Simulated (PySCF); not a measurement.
# CrH4S4: ligand-field states

Wanted: ligand-field states for CrH4S4.

Computed with PySCF 2.14.0 and routines of our own; the level stands in each step. Atoms count from 0.

### Step 1. The starting structure

9 atoms, charge 0, states of the metal's open shell are computed; geometry from: model geometry, bond lengths from ionic radii.

### Step 2. Ligand-field states: state-averaged CASSCF

The job: settings as JSON, then the geometry in Å.

```
{"job": {"kind": "lf", "basis": {"metal": "x2c-TZVPall", "ligand": "x2c-SVPall"}, "nevpt": true}, "charge": 0, "metal": "Cr", "open_shell": "d2"}
Cr     0.000000     0.000000     0.000000
S      1.252850     1.252850     1.252850
H      0.463807     2.330568     1.397188
S     -1.252850    -1.252850     1.252850
H     -0.463807    -2.330568     1.397188
S     -1.252850     1.252850    -1.252850
H     -2.330568     0.463807    -1.397188
S      1.252850    -1.252850    -1.252850
H      2.330568    -0.463807    -1.397188
```

Method: state-averaged CASSCF of the metal d shell, SC-NEVPT2 on the averaged canonical orbitals, state-interaction spin-orbit coupling.

Command:

```console
> OMP_NUM_THREADS=1 python lf_run.py task.json out
```

One launch serves the whole session: the jobs run in the order shown.

Standard output:

```text
basis functions 140, electrons 92, active (2e, 5o)
stage 1: DIIS on the effective Fock matrix, level shift 0.30
cycle   1  E = -2645.5961281141  dE = -2.646e+03  max|g| = 1.687e-01
cycle   2  E = -2645.6471700023  dE = -5.104e-02  max|g| = 2.674e-01
cycle   3  E = -2645.5129584145  dE =  1.342e-01  max|g| = 4.519e-01
cycle   4  E = -2645.6412906264  dE = -1.283e-01  max|g| = 2.744e-01
cycle   5  E = -2645.7083274246  dE = -6.704e-02  max|g| = 6.201e-02
cycle   6  E = -2645.6994601844  dE =  8.867e-03  max|g| = 1.107e-01
cycle   7  E = -2645.6819181193  dE =  1.754e-02  max|g| = 1.561e-01
cycle   8  E = -2645.6268652129  dE =  5.505e-02  max|g| = 2.029e-01
cycle   9  E = -2645.4293966679  dE =  1.975e-01  max|g| = 3.247e-01
cycle  10  E = -2644.6488935040  dE =  7.805e-01  max|g| = 1.121e+00
cycle  11  E = -2642.9591846732  dE =  1.690e+00  max|g| = 2.290e+00
cycle  12  E = -2641.2951766652  dE =  1.664e+00  max|g| = 3.063e+00
cycle  13  E = -2640.1713585091  dE =  1.124e+00  max|g| = 3.218e+00
cycle  14  E = -2639.5272937844  dE =  6.441e-01  max|g| = 3.074e+00
cycle  15  E = -2639.3486522269  dE =  1.786e-01  max|g| = 2.915e+00
stage 2: quasi-Newton rotations from the point of smallest gradient
cycle  18  E = -2645.7118318595  dE = -3.504e-03  max|g| = 2.260e-02
cycle  19  E = -2645.7128188693  dE = -9.870e-04  max|g| = 4.363e-03
cycle  20  E = -2645.7129382964  dE = -1.194e-04  max|g| = 1.877e-03
cycle  21  E = -2645.7129491366  dE = -1.084e-05  max|g| = 6.793e-04
cycle  22  E = -2645.7129514692  dE = -2.333e-06  max|g| = 2.387e-04
cycle  23  E = -2645.7129518951  dE = -4.259e-07  max|g| = 1.166e-04
cycle  24  E = -2645.7129519890  dE = -9.397e-08  max|g| = 5.622e-05
cycle  25  E = -2645.7129520025  dE = -1.350e-08  max|g| = 2.627e-05
cycle  26  E = -2645.7129520052  dE = -2.706e-09  max|g| = 9.152e-06
converged average energy = -2645.7129520052

 mult deg   label        CASSCF/cm-1   NEVPT2/cm-1
   3   1   3B                  0.0           0.0
   1   1   1A              12305.9        4814.3
   3   2   3E               7088.3       11489.9
   1   1   1B              13667.7       11705.1
   1   2   1E              18934.4       21165.0
   3   1   3A              15103.8       21365.9
   3   2   3E              18184.0       26246.5
   3   1   3B              15945.7       26347.2
   1   1   1A              23493.6       27078.5
   1   1   1A              25598.2       27266.7
   3   1   3A              24724.3       30481.5
   1   2   1E              27004.3       33071.1
   3   2   3E              28338.7       35038.6
   1   1   1B              26824.6       35043.1
   1   1   1B              30608.2       37078.1
   1   1   1B              34294.7       39670.2
   1   1   1A              35004.6       41135.8
   1   2   1E              36155.0       41895.6
   1   1   1A              53606.9       50266.0

spin-orbit levels / cm-1
      0.00  x1  3B 1.00
      1.24  x2  3B 1.00
   4810.44  x1  1A 1.00
  11315.72  x1  3E 0.78 1B 0.22
  11430.65  x1  3E 1.00
  11498.29  x2  3E 1.00
  11566.46  x1  3E 1.00
  11569.51  x1  3E 1.00
  11815.77  x1  1B 0.78 3E 0.22
  21164.76  x2  1E 0.98
  21371.38  x1  3A 1.00
  21375.48  x2  3A 0.98
  26108.17  x1  3E 0.67 3B 0.33
  26173.81  x2  3E 0.68 3B 0.32
  26228.35  x1  3E 1.00
  26237.91  x1  3E 0.96 1A 0.04
  26271.39  x1  3E 0.99
  26436.29  x2  3B 0.68 3E 0.32
  26475.35  x1  3B 0.67 3E 0.33
  27097.51  x1  1A 0.98
  27313.67  x1  1A 0.96 3E 0.04
  30485.90  x2  3A 1.00
  30491.92  x1  3A 1.00
  33089.30  x2  1E 1.00
  34793.49  x1  1B 0.53 3E 0.47
  35011.09  x1  3E 1.00
  35013.46  x1  3E 1.00
  35053.77  x2  3E 1.00
  35088.30  x1  3E 1.00
  35345.98  x1  3E 0.53 1B 0.47
```

Wall time 11 s (1 thread of Arm Neoverse V1, shared host); peak memory 0.33 GiB.

Warnings kept with the result: strongly covalent, metal-shell active space is small for this complex.

From this job:

| quantity | value |
| --- | --- |
| spin-orbit constant ζ | 188 cm⁻¹ |

Powder susceptibility:

| T (K) | χT (cm³ K/mol) | μ(eff) |
| --- | --- | --- |
| 2 | 0.913 | 2.70 |
| 5 | 0.954 | 2.76 |
| 10 | 0.960 | 2.77 |
| 20 | 0.962 | 2.77 |
| 30 | 0.963 | 2.77 |
| 50 | 0.965 | 2.78 |
| 75 | 0.967 | 2.78 |
| 100 | 0.969 | 2.78 |
| 150 | 0.972 | 2.79 |
| 200 | 0.976 | 2.79 |
| 250 | 0.980 | 2.80 |
| 300 | 0.983 | 2.80 |

The fields below are evaluated on a grid from the run's orbitals.

The spin density lies nearest to Cr0 89 %.

### Step 3. Ligand-field states: state-averaged CASSCF (bond length × 0.92)

The job: settings as JSON, then the geometry in Å.

```
{"job": {"kind": "lf", "basis": {"metal": "x2c-TZVPall", "ligand": "x2c-SVPall"}, "nevpt": true, "reuse": true}, "charge": 0, "metal": "Cr", "open_shell": "d2"}
Cr     0.000000     0.000000     0.000000
S      1.152622     1.152622     1.152622
H      0.363579     2.230340     1.296960
S     -1.152622    -1.152622     1.152622
H     -0.363579    -2.230340     1.296960
S     -1.152622     1.152622    -1.152622
H     -2.230340     0.363579    -1.296960
S      1.152622    -1.152622    -1.152622
H      2.230340    -0.363579    -1.296960
```

With the program's defaults for keys left out, this is: state-averaged CASSCF of the metal d shell, SC-NEVPT2 on the averaged canonical orbitals, state-interaction spin-orbit coupling.

Standard output:

```text
basis functions 140, electrons 92, active (2e, 5o)
start from the orbitals of the previous structure
stage 1: DIIS on the effective Fock matrix, level shift 0.30
cycle   1  E = -2640.6933836815  dE = -2.641e+03  max|g| = 7.046e+00
cycle   2  E = -2642.4769807989  dE = -1.784e+00  max|g| = 1.779e+00
cycle   3  E = -2641.1395022113  dE =  1.337e+00  max|g| = 2.552e+00
cycle   4  E = -2645.0319548598  dE = -3.892e+00  max|g| = 7.691e-01
cycle   5  E = -2645.4375392765  dE = -4.056e-01  max|g| = 5.826e-01
cycle   6  E = -2645.4970391627  dE = -5.950e-02  max|g| = 4.809e-01
cycle   7  E = -2645.5843084514  dE = -8.727e-02  max|g| = 2.166e-01
cycle   8  E = -2645.6078716685  dE = -2.356e-02  max|g| = 6.503e-02
cycle   9  E = -2645.6106847590  dE = -2.813e-03  max|g| = 7.090e-02
cycle  10  E = -2645.6153963353  dE = -4.712e-03  max|g| = 2.219e-02
cycle  11  E = -2645.6159766856  dE = -5.804e-04  max|g| = 1.723e-02
cycle  12  E = -2645.6158823981  dE =  9.429e-05  max|g| = 2.390e-02
cycle  13  E = -2645.6159466148  dE = -6.422e-05  max|g| = 2.064e-02
cycle  14  E = -2645.6160225208  dE = -7.591e-05  max|g| = 1.661e-02
cycle  15  E = -2645.6161044131  dE = -8.189e-05  max|g| = 1.164e-02
cycle  16  E = -2645.6161328780  dE = -2.846e-05  max|g| = 9.068e-03
cycle  17  E = -2645.6161496506  dE = -1.677e-05  max|g| = 7.362e-03
cycle  18  E = -2645.6161532672  dE = -3.617e-06  max|g| = 6.989e-03
cycle  19  E = -2645.6161646619  dE = -1.139e-05  max|g| = 5.681e-03
cycle  20  E = -2645.6161734054  dE = -8.743e-06  max|g| = 4.504e-03
cycle  21  E = -2645.6161795824  dE = -6.177e-06  max|g| = 3.782e-03
cycle  22  E = -2645.6161768215  dE =  2.761e-06  max|g| = 4.061e-03
cycle  23  E = -2645.6161743254  dE =  2.496e-06  max|g| = 4.210e-03
cycle  24  E = -2645.6161714721  dE =  2.853e-06  max|g| = 4.307e-03
cycle  25  E = -2645.6161670315  dE =  4.441e-06  max|g| = 4.581e-03
cycle  26  E = -2645.6161592529  dE =  7.779e-06  max|g| = 4.972e-03
stage 2: quasi-Newton rotations from the point of smallest gradient
cycle  29  E = -2645.6161869926  dE = -7.410e-06  max|g| = 1.025e-03
cycle  30  E = -2645.6161909420  dE = -3.949e-06  max|g| = 2.978e-04
cycle  31  E = -2645.6161917389  dE = -7.970e-07  max|g| = 1.614e-04
cycle  32  E = -2645.6161918506  dE = -1.117e-07  max|g| = 9.470e-05
cycle  33  E = -2645.6161918671  dE = -1.645e-08  max|g| = 3.487e-05
cycle  34  E = -2645.6161918695  dE = -2.425e-09  max|g| = 1.080e-05
cycle  35  E = -2645.6161918700  dE = -4.725e-10  max|g| = 4.065e-06
converged average energy = -2645.6161918700

 mult deg   label        CASSCF/cm-1   NEVPT2/cm-1
   1   1   1A                  0.0           0.0
   3   1   3B              -8759.9         843.8
   1   1   1B               3713.1       11184.5
   3   2   3E               -525.0       12892.8
   1   2   1E              10020.0       21271.7
   3   1   3A               8671.8       22987.6
   1   1   1A              15279.8       28075.1
   1   1   1A              17991.0       30251.9
   3   2   3E              13190.9       30458.2
   3   1   3B              12108.9       32424.3
   3   1   3A              19942.0       35599.2
   1   2   1E              20592.1       36594.1
   1   1   1B              22460.0       40503.5
   1   1   1B              25291.6       40696.8
   3   2   3E              24553.7       41380.2
   1   1   1B              29632.9       43305.7
   1   1   1A              30583.4       46241.3
   1   2   1E              32405.8       47378.5
   1   1   1A              46875.1       55116.7

spin-orbit levels / cm-1
      0.00  x1  1A 1.00
    843.58  x1  3B 1.00
    844.48  x2  3B 1.00
  11163.33  x1  1B 0.99
  12859.97  x1  3E 1.00
  12878.97  x1  3E 0.99
  12899.44  x2  3E 1.00
  12938.94  x1  3E 1.00
  12939.53  x1  3E 1.00
  21275.82  x2  1E 1.00
  22992.12  x1  3A 1.00
  22992.62  x2  3A 1.00
  28078.24  x1  1A 1.00
  30129.66  x1  1A 0.73 3E 0.27
  30447.95  x1  3E 1.00
  30452.30  x1  3E 1.00
  30461.08  x2  3E 1.00
  30475.89  x1  3E 1.00
  30596.22  x1  3E 0.72 1A 0.27
  32430.04  x2  3B 1.00
  32432.26  x1  3B 1.00
  35587.61  x2  3A 0.98
  35609.27  x1  3A 1.00
  36621.63  x2  1E 0.98
  40457.88  x1  1B 0.95 3E 0.05
  40700.48  x1  1B 0.99
  41363.39  x1  3E 1.00
  41364.12  x1  3E 1.00
  41391.45  x2  3E 1.00
  41424.36  x1  3E 0.99
```

It took 10 s on 1 thread of Arm Neoverse V1, shared host; peak memory 0.33 GiB.

Warnings kept with the result: strongly covalent, metal-shell active space is small for this complex.

In short:

| quantity | value |
| --- | --- |
| spin-orbit constant ζ | 160 cm⁻¹ |

Powder susceptibility:

| T (K) | χT (cm³ K/mol) | μ(eff) |
| --- | --- | --- |
| 2 | 0.000 | 0.02 |
| 20 | 0.001 | 0.08 |
| 100 | 0.004 | 0.17 |
| 300 | 0.060 | 0.69 |

### Step 4. Ligand-field states: state-averaged CASSCF (bond length × 0.96)

The job: settings as JSON, then the geometry in Å.

```
{"job": {"kind": "lf", "basis": {"metal": "x2c-TZVPall", "ligand": "x2c-SVPall"}, "nevpt": true, "reuse": true}, "charge": 0, "metal": "Cr", "open_shell": "d2"}
Cr     0.000000     0.000000     0.000000
S      1.202736     1.202736     1.202736
H      0.413693     2.280454     1.347074
S     -1.202736    -1.202736     1.202736
H     -0.413693    -2.280454     1.347074
S     -1.202736     1.202736    -1.202736
H     -2.280454     0.413693    -1.347074
S      1.202736    -1.202736    -1.202736
H      2.280454    -0.413693    -1.347074
```

With the program's defaults for keys left out, this is: state-averaged CASSCF of the metal d shell, SC-NEVPT2 on the averaged canonical orbitals, state-interaction spin-orbit coupling.

Standard output:

```text
basis functions 140, electrons 92, active (2e, 5o)
start from the orbitals of the previous structure
stage 1: DIIS on the effective Fock matrix, level shift 0.30
cycle   1  E = -2644.0218382128  dE = -2.644e+03  max|g| = 4.654e+00
cycle   2  E = -2645.6086707616  dE = -1.587e+00  max|g| = 3.914e-01
cycle   3  E = -2645.6686933289  dE = -6.002e-02  max|g| = 7.866e-02
cycle   4  E = -2645.6349553941  dE =  3.374e-02  max|g| = 2.397e-01
cycle   5  E = -2645.6452701435  dE = -1.031e-02  max|g| = 2.034e-01
cycle   6  E = -2645.6688753457  dE = -2.361e-02  max|g| = 1.161e-01
cycle   7  E = -2645.6652938801  dE =  3.581e-03  max|g| = 1.256e-01
cycle   8  E = -2645.6609651113  dE =  4.329e-03  max|g| = 1.368e-01
cycle   9  E = -2645.6371464566  dE =  2.382e-02  max|g| = 1.600e-01
cycle  10  E = -2645.5837432098  dE =  5.340e-02  max|g| = 1.447e-01
cycle  11  E = -2645.4274570310  dE =  1.563e-01  max|g| = 3.941e-01
cycle  12  E = -2645.0183683999  dE =  4.091e-01  max|g| = 8.186e-01
cycle  13  E = -2644.2509494328  dE =  7.674e-01  max|g| = 1.312e+00
cycle  14  E = -2643.3075351964  dE =  9.434e-01  max|g| = 1.614e+00
cycle  15  E = -2642.4102841033  dE =  8.973e-01  max|g| = 1.806e+00
stage 2: quasi-Newton rotations from the point of smallest gradient
cycle  18  E = -2645.6754738417  dE = -6.781e-03  max|g| = 5.583e-02
cycle  19  E = -2645.6805170215  dE = -5.043e-03  max|g| = 1.517e-02
cycle  20  E = -2645.6808074990  dE = -2.905e-04  max|g| = 1.891e-03
cycle  21  E = -2645.6808248466  dE = -1.735e-05  max|g| = 8.823e-04
cycle  22  E = -2645.6808298227  dE = -4.976e-06  max|g| = 4.207e-04
cycle  23  E = -2645.6808304722  dE = -6.496e-07  max|g| = 2.067e-04
cycle  24  E = -2645.6808306918  dE = -2.195e-07  max|g| = 5.046e-05
cycle  25  E = -2645.6808307061  dE = -1.431e-08  max|g| = 2.653e-05
cycle  26  E = -2645.6808307083  dE = -2.279e-09  max|g| = 1.423e-05
cycle  27  E = -2645.6808307089  dE = -5.180e-10  max|g| = 7.462e-06
converged average energy = -2645.6808307089

 mult deg   label        CASSCF/cm-1   NEVPT2/cm-1
   3   1   3B                  0.0           0.0
   1   1   1A              10800.5        2242.6
   1   1   1B              13156.7       11088.6
   3   2   3E               7690.4       11654.2
   1   2   1E              18977.8       20760.6
   3   1   3A              16297.8       21572.8
   1   1   1A              23813.2       27041.0
   3   2   3E              20034.9       27708.5
   1   1   1A              26156.7       28250.1
   3   1   3B              18223.2       28576.5
   3   1   3A              26527.2       32385.7
   1   2   1E              28193.8       34258.7
   1   1   1B              28895.6       37038.8
   3   2   3E              30595.2       37429.6
   1   1   1B              32285.2       38353.0
   1   1   1B              36279.8       40955.9
   1   1   1A              37075.3       43179.4
   1   2   1E              38497.1       43953.9
   1   1   1A              54584.7       52044.7

spin-orbit levels / cm-1
      0.00  x1  3B 1.00
      1.10  x2  3B 1.00
   2241.44  x1  1A 1.00
  11018.58  x1  1B 0.89 3E 0.11
  11605.34  x1  3E 1.00
  11662.06  x2  3E 1.00
  11672.43  x1  3E 0.89 1B 0.11
  11719.08  x1  3E 1.00
  11720.45  x1  3E 1.00
  20764.60  x2  1E 1.00
  21578.41  x1  3A 1.00
  21579.08  x2  3A 1.00
  27036.74  x1  1A 0.98
  27656.90  x1  3E 0.89 1A 0.11
  27678.54  x1  3E 0.98
  27699.74  x1  3E 1.00
  27705.01  x2  3E 0.99
  27740.02  x1  3E 0.99
  28328.22  x1  1A 0.89 3E 0.11
  28592.55  x2  3B 0.99
  28603.54  x1  3B 0.98
  32385.31  x2  3A 0.99
  32396.61  x1  3A 1.00
  34278.99  x2  1E 0.99
  36928.19  x1  1B 0.82 3E 0.18
  37409.80  x1  3E 1.00
  37411.38  x1  3E 1.00
  37443.03  x2  3E 1.00
  37466.90  x1  3E 0.99
  37587.39  x1  3E 0.82 1B 0.18
```

Wall time 8.5 s (1 thread of Arm Neoverse V1, shared host); peak memory 0.33 GiB.

Warnings kept with the result: strongly covalent, metal-shell active space is small for this complex.

From this job:

| quantity | value |
| --- | --- |
| spin-orbit constant ζ | 176 cm⁻¹ |

Powder susceptibility:

| T (K) | χT (cm³ K/mol) | μ(eff) |
| --- | --- | --- |
| 2 | 0.928 | 2.72 |
| 20 | 0.967 | 2.78 |
| 100 | 0.973 | 2.79 |
| 300 | 0.985 | 2.81 |

(Continued in part 2 of 2.)
